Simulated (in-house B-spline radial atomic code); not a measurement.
**Cn¹⁰⁰⁺: ionisation energy by several methods**

How far do functionals differ on the ionisation energy of Cn¹⁰⁰⁺? Each run solves Cn¹⁰⁰⁺ and then the next ion ([Ne] 3s1).

Program: in-house B-spline radial atomic code version 1. Level of theory: scalar-relativistic (X2C), several functionals, spin-polarised; spherical all-electron atom at the radial basis limit. These are calculated values, not measurements, unless marked.

## (1) The system

```
element       : copernicium (Z = 112)
charge        : +100
electrons     : 12
configuration : [Ne] 3s2
nucleus       : Fermi, rms radius 6.072 fm
```

Outer shells as boxes (Hund's rule):

[Ne] 3s2
```
[Ne] core
3s [↑↓]
```

Where spins are not typed, each open shell is filled with up spins first.

The configuration is taken from the isoelectronic series, and need not be the lowest at this charge.

## (2) LDA (PW92)

Input settings:

```ini
Z = 112
electrons = 12.0
configuration = [Ne] 3s2
hamiltonian = x2c
method = lda,pw
spin_polarised = True
nucleus = fermi
rms_radius = 6.071585889341805
mass_number = 285
atomic_mass = 285.177227
speed_of_light = 137.035999084
```

From the run's result record (rounded, not every field):

```text
status: converged
scf [iteration, energy, orbital gradient]:
  - [1, -30667.1272802, 16.3]
  - [2, -30710.7218014, 0.729]
  - [3, -30710.7947137, 0.347]
  - [4, -30710.811276, 0.166]
  - [5, -30710.8161294, 0.0077]
  - [6, -30710.8161403, 3.6e-06]
  - [7, -30710.8161403, 8.73e-09]
energy [hartree]: {"total": -30710.8161403, "kinetic": 49168.3565519, "nuclear": -81379.3018481, "coulomb": 1774.71381144, "xc": -274.584655529}
orbitals [hartree, bohr; up spins, the down spins are equal]:
  - ["name", "occ", "eps", "<r>", "<r^2>", "<1/r>", "r_max"]
  - ["1s up", 1.0, -7440.8196, 0.0087547, 0.00011701, 233.72, 0.0041213]
  - ["2s up", 1.0, -1834.7209, 0.03954, 0.0019301, 59.275, 0.033855]
  - ["2p up", 3.0, -1500.2015, 0.039686, 0.001954, 33.322, 0.030276]
  - ["3s up", 1.0, -737.41609, 0.10033, 0.011682, 21.361, 0.095745]
sum_r [bohr^k]: {"-1": 828.6379, "1": 0.5353642, "2": 0.03918127}
radius_at_0.001 [bohr]: 0.3217
radius_enclosing [bohr]: {"0.5": 0.03542, "0.9": 0.09531, "0.99": 0.1591}
slater [hartree]:
  F0(2p up,2p up): 23.045
  F2(2p up,2p up): 10.562
  F0(2p up,2p down): 23.045
  F2(2p up,2p down): 10.562
  F0(2p up,3s up): 11.798
  G1(2p up,3s up): 1.3387
  F0(2p up,3s down): 11.798
  F0(2p down,2p down): 23.045
  F2(2p down,2p down): 10.562
  F0(2p down,3s up): 11.798
  F0(2p down,3s down): 11.798
  G1(2p down,3s down): 1.3387
  F0(3s up,3s up): 9.0133
  F0(3s up,3s down): 9.0133
  F0(3s down,3s down): 9.0133
ionisation_energy [hartree]: 741.126365
```

Run time: 0.1 s. Hardware: 1 thread, shared host.

The run also solves the next ion with the same method; the record keeps the difference, ionisation_energy. radius_at_0.001 is where the density falls to 0.001 electrons per bohr³.

Radial density 4πr²n(r) and radial functions P(r) = rR(r):

```csv
r (bohr),4πr²n,2p down,3s down
0.000763,95.79,0.1050,1.4885
0.00105,120.3,0.1558,1.6516
0.00145,147.2,0.2334,1.7971
0.00201,173.6,0.3529,1.8999
0.00277,194.1,0.5305,1.9209
0.00383,202.9,0.7982,1.8113
0.00529,194.4,1.1878,1.5098
0.00730,169.1,1.7328,0.9601
0.0101,139.2,2.4569,0.1336
0.0139,129.2,3.3030,-0.8678
0.0192,154.6,4.1518,-1.8119
0.0266,192.3,4.7155,-2.2109
0.0367,183.0,4.6288,-1.5227
0.0506,114.5,3.7202,0.3500
0.0699,53.49,2.2554,2.5655
0.0966,31.28,0.9238,3.5304
0.133,13.80,0.2242,2.5930
0.184,1.997,0.0251,0.9982
0.254,0.06114,0.0010,0.1748
0.351,0.0002259,0.0000,0.0106
```

On the record's full grid the radial density has clear maxima near r = 0.0038, 0.031 bohr.

X-ray form factor of the spherical density:

| sinθ/λ (1/Å) | f (electrons) |
| --- | --- |
| 0 | 12.000 |
| 0.1 | 11.997 |
| 0.2 | 11.988 |
| 0.3 | 11.974 |
| 0.4 | 11.954 |
| 0.6 | 11.897 |
| 0.8 | 11.818 |
| 1 | 11.719 |
| 1.4 | 11.462 |
| 1.8 | 11.140 |
| 2.5 | 10.458 |
| 4 | 8.805 |
| 6 | 6.850 |

## (3) exchange-only LDA

The settings differ from step 2 so:

```diff
@@ -4,3 +4,3 @@
 hamiltonian = x2c
-method = lda,pw
+method = lda,
 spin_polarised = True
```

Results of the run:

```text
status: converged
scf [iteration, energy, orbital gradient]:
  - [1, -30665.2582301, 16.3]
  - [2, -30708.8358416, 0.729]
  - [3, -30708.9087521, 0.347]
  - [4, -30708.9253137, 0.166]
  - [5, -30708.9301668, 0.0077]
  - [6, -30708.9301776, 3.6e-06]
  - [7, -30708.9301776, 8.75e-09]
energy [hartree]: {"total": -30708.9301776, "kinetic": 49167.7215807, "nuclear": -81378.6473726, "coulomb": 1774.69145973, "xc": -272.695845416}
orbitals [hartree, bohr; up spins, the down spins are equal]:
  - ["name", "occ", "eps", "<r>"]
  - ["1s up", 1.0, -7440.6208, 0.0087548]
  - ["2s up", 1.0, -1834.5542, 0.039541]
  - ["2p up", 3.0, -1500.0366, 0.039686]
  - ["3s up", 1.0, -737.28395, 0.10033]
sum_r [bohr^k]: {"-1": 828.6312, "1": 0.535374, "2": 0.03918307}
ionisation_energy [hartree]: 740.970043
```

It took 0.1 s on 1 thread, shared host.

## (4) PW91

The settings differ from step 3 so:

```diff
@@ -4,3 +4,3 @@
 hamiltonian = x2c
-method = lda,
+method = pw91,pw91
 spin_polarised = True
```

Results of the run:

```text
status: converged
scf [iteration, energy, orbital gradient]:
  - [1, -30695.2980912, 16.3]
  - [2, -30739.6409065, 0.716]
  - [3, -30739.7140443, 0.341]
  - [4, -30739.7306692, 0.163]
  - [5, -30739.735545, 0.00752]
  - [6, -30739.7355558, 2.83e-06]
  - [7, -30739.7355558, 1.13e-08]
energy [hartree]: {"total": -30739.7355558, "kinetic": 49268.193873, "nuclear": -81479.9358042, "coulomb": 1775.79617189, "xc": -303.789796512}
orbitals [hartree, bohr; up spins, the down spins are equal]:
  - ["name", "occ", "eps", "<r>"]
  - ["1s up", 1.0, -7448.2972, 0.0087441]
  - ["2s up", 1.0, -1836.4925, 0.039504]
  - ["2p up", 3.0, -1500.7305, 0.039675]
  - ["3s up", 1.0, -737.86616, 0.10029]
sum_r [bohr^k]: {"-1": 829.8528, "1": 0.5351238, "2": 0.03914977}
ionisation_energy [hartree]: 741.687846
```

It took 0.15 s on 1 thread, shared host.

## (5) Hartree-Fock

The settings differ from step 4 so:

```diff
@@ -4,3 +4,3 @@
 hamiltonian = x2c
-method = pw91,pw91
+method = hf
 spin_polarised = True
```

Results of the run:

```text
status: converged
scf [iteration, energy, orbital gradient]:
  - [1, -30683.1136683, 16.3]
  - [2, -30727.1188694, 0.41]
  - [3, -30727.1437909, 0.199]
  - [4, -30727.1496866, 0.0969]
  - [5, -30727.1515119, 0.00268]
  - [6, -30727.1515133, 4.27e-06]
  - [7, -30727.1515133, 2.26e-08]
energy [hartree]: {"total": -30727.1515133, "kinetic": 49188.2055566, "nuclear": -81399.7080133, "coulomb": 1775.4310783, "exact_exchange": -291.080134815}
orbitals [hartree, bohr; up spins, the down spins are equal]:
  - ["name", "occ", "eps", "<r>"]
  - ["1s up", 1.0, -7493.9199, 0.0087375]
  - ["2s up", 1.0, -1852.231, 0.039459]
  - ["2p up", 3.0, -1511.442, 0.039664]
  - ["3s up", 1.0, -740.92327, 0.10041]
sum_r [bohr^k]: {"-1": 828.844, "1": 0.5352092, "2": 0.0391681}
ionisation_energy [hartree]: 740.907127
```

Run time: 0.13 s. Hardware: 1 thread, shared host.

## (6) BP86

The settings differ from step 5 so:

```diff
@@ -4,3 +4,3 @@
 hamiltonian = x2c
-method = hf
+method = b88,p86
 spin_polarised = True
```

Results of the run:

```text
status: converged
scf [iteration, energy, orbital gradient]:
  - [1, -30696.6130063, 16.3]
  - [2, -30740.990977, 0.714]
  - [3, -30741.063953, 0.34]
  - [4, -30741.0805436, 0.162]
  - [5, -30741.0854104, 0.0075]
  - [6, -30741.0854212, 2.8e-06]
  - [7, -30741.0854212, 1.18e-08]
energy [hartree]: {"total": -30741.0854212, "kinetic": 49271.4410887, "nuclear": -81483.225378, "coulomb": 1775.84935201, "xc": -305.150483822}
orbitals [hartree, bohr; up spins, the down spins are equal]:
  - ["name", "occ", "eps", "<r>"]
  - ["1s up", 1.0, -7448.474, 0.0087439]
  - ["2s up", 1.0, -1836.5457, 0.039503]
  - ["2p up", 3.0, -1500.7584, 0.039674]
  - ["3s up", 1.0, -737.88085, 0.10028]
sum_r [bohr^k]: {"-1": 829.8924, "1": 0.5350952, "2": 0.03914309}
ionisation_energy [hartree]: 741.622843
```

Run time: 0.1 s. Hardware: 1 thread, shared host.

## (7) AM05

The settings differ from step 6 so:

```diff
@@ -4,3 +4,3 @@
 hamiltonian = x2c
-method = b88,p86
+method = am05
 spin_polarised = True
```

Results of the run:

```text
status: converged
scf [iteration, energy, orbital gradient]:
  - [1, -30671.797018, 16.3]
  - [2, -30715.4167046, 0.714]
  - [3, -30715.4881154, 0.34]
  - [4, -30715.5043524, 0.162]
  - [5, -30715.5091166, 0.00745]
  - [6, -30715.509127, 3.32e-06]
  - [7, -30715.509127, 1.14e-08]
energy [hartree]: {"total": -30715.509127, "kinetic": 49189.2908551, "nuclear": -81400.31633, "coulomb": 1774.84100717, "xc": -279.324659333}
orbitals [hartree, bohr; up spins, the down spins are equal]:
  - ["name", "occ", "eps", "<r>"]
  - ["1s up", 1.0, -7441.3926, 0.0087528]
  - ["2s up", 1.0, -1834.9886, 0.039532]
  - ["2p up", 3.0, -1500.1556, 0.039685]
  - ["3s up", 1.0, -737.37416, 0.10033]
sum_r [bohr^k]: {"-1": 828.9072, "1": 0.5353368, "2": 0.03917701}
ionisation_energy [hartree]: 741.007939
```

It took 0.1 s on 1 thread, shared host.

## (8) The ladder

| method | rung | total energy (hartree) | ΔSCF (eV) | −ε highest (eV) |
| --- | --- | --- | --- | --- |
| LDA (PW92) | LDA | -30710.8161 | 20167.1 | 20066.1 (3s up) |
| exchange-only LDA | LDA | -30708.9302 | 20162.8 | 20062.5 (3s up) |
| PW91 | GGA | -30739.7356 | 20182.4 | 20078.4 (3s up) |
| BP86 | GGA | -30741.0854 | 20180.6 | 20078.8 (3s up) |
| AM05 | GGA | -30715.5091 | 20163.9 | 20065.0 (3s up) |
| Hartree-Fock | Hartree-Fock | -30727.1515 | 20161.1 | 20161.5 (3s up) |

For the ionisation energy the methods span 21.2 eV, from Hartree-Fock (20161.1 eV) to PW91 (20182.4 eV), which is 0.11 % of the mean. No tabulated value is at hand. Relativistic terms that a run leaves out are large in so heavy an atom.

Members of this set that are not shown: 1 did not converge.

What each method cost (CPU seconds, one thread, shared host; runs marked * also made radial tables):

| method | CPU time |
| --- | --- |
| LDA (PW92)* | 0.1 s |
| exchange-only LDA* | 0.1 s |
| BP86 | 0.1 s |
| AM05 | 0.1 s |
| Hartree-Fock | 0.13 s |
| PW91* | 0.15 s |
